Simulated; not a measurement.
# Se: the cost of one run

Program: an electronic-structure code. Level of theory: DFT r2SCAN, scalar-relativistic, plane waves, PAW. These are calculated values, not measurements.

**1. Starting point**

The structure is trigonal, space group R-3m (No. 166). The conventional cell has a = 3.567 Å, b = 3.567 Å, c = 6.909 Å, α = 90.00°, β = 90.00°, γ = 120.00°. Around Se (site symmetry -3m) lie 6 Se at 3.09 Å.

Coordinates:

```
CELL_PARAMETERS angstrom
1.78352 1.02971 2.30311
-1.78352 1.02971 2.30311
0.00000 -2.05943 2.30311
ATOMIC_POSITIONS crystal
Se 0.00000 0.00000 0.00000
```

This is candidate A: alpha-mercury type (R-3m, No. 166).

(A quick probe on a coarse mesh, which set the mesh and smearing, is not shown.)

**3. Rough relaxation on the coarse mesh (candidate A)**

Input file input.yaml:

```yaml
crystal:
  lattice:
    - [1.7835160917, 1.0297134957, 2.3031063007]
    - [-1.7835160917, 1.0297134957, 2.3031063007]
    - [0.0, -2.0594269912, 2.3031063007]
  atoms:
    - { symbol: Se, position: [0.0, 0.0, 0.0] }
basis:
  ecutwfc: 500
kpoints:
  mp_grid: { grid: [6, 6, 6] }
hamiltonian:
  xc: r2scan
scf:
  occupations: { method: gaussian, width: 0.1 }
  lower_state_search: "off"
output:
  forces: true
  stress: true
  eigenvalues: true
relax:
  adjacent_minimum: "off"
  f_tol: 0.04
  max_steps: 70
  cell: { stress_tol: 0.4 }
```

Q: Estimate wall time and peak memory on 1 thread of an x86-64 CPU, shared host.

About 11 s, with a peak of 0.41 GiB.
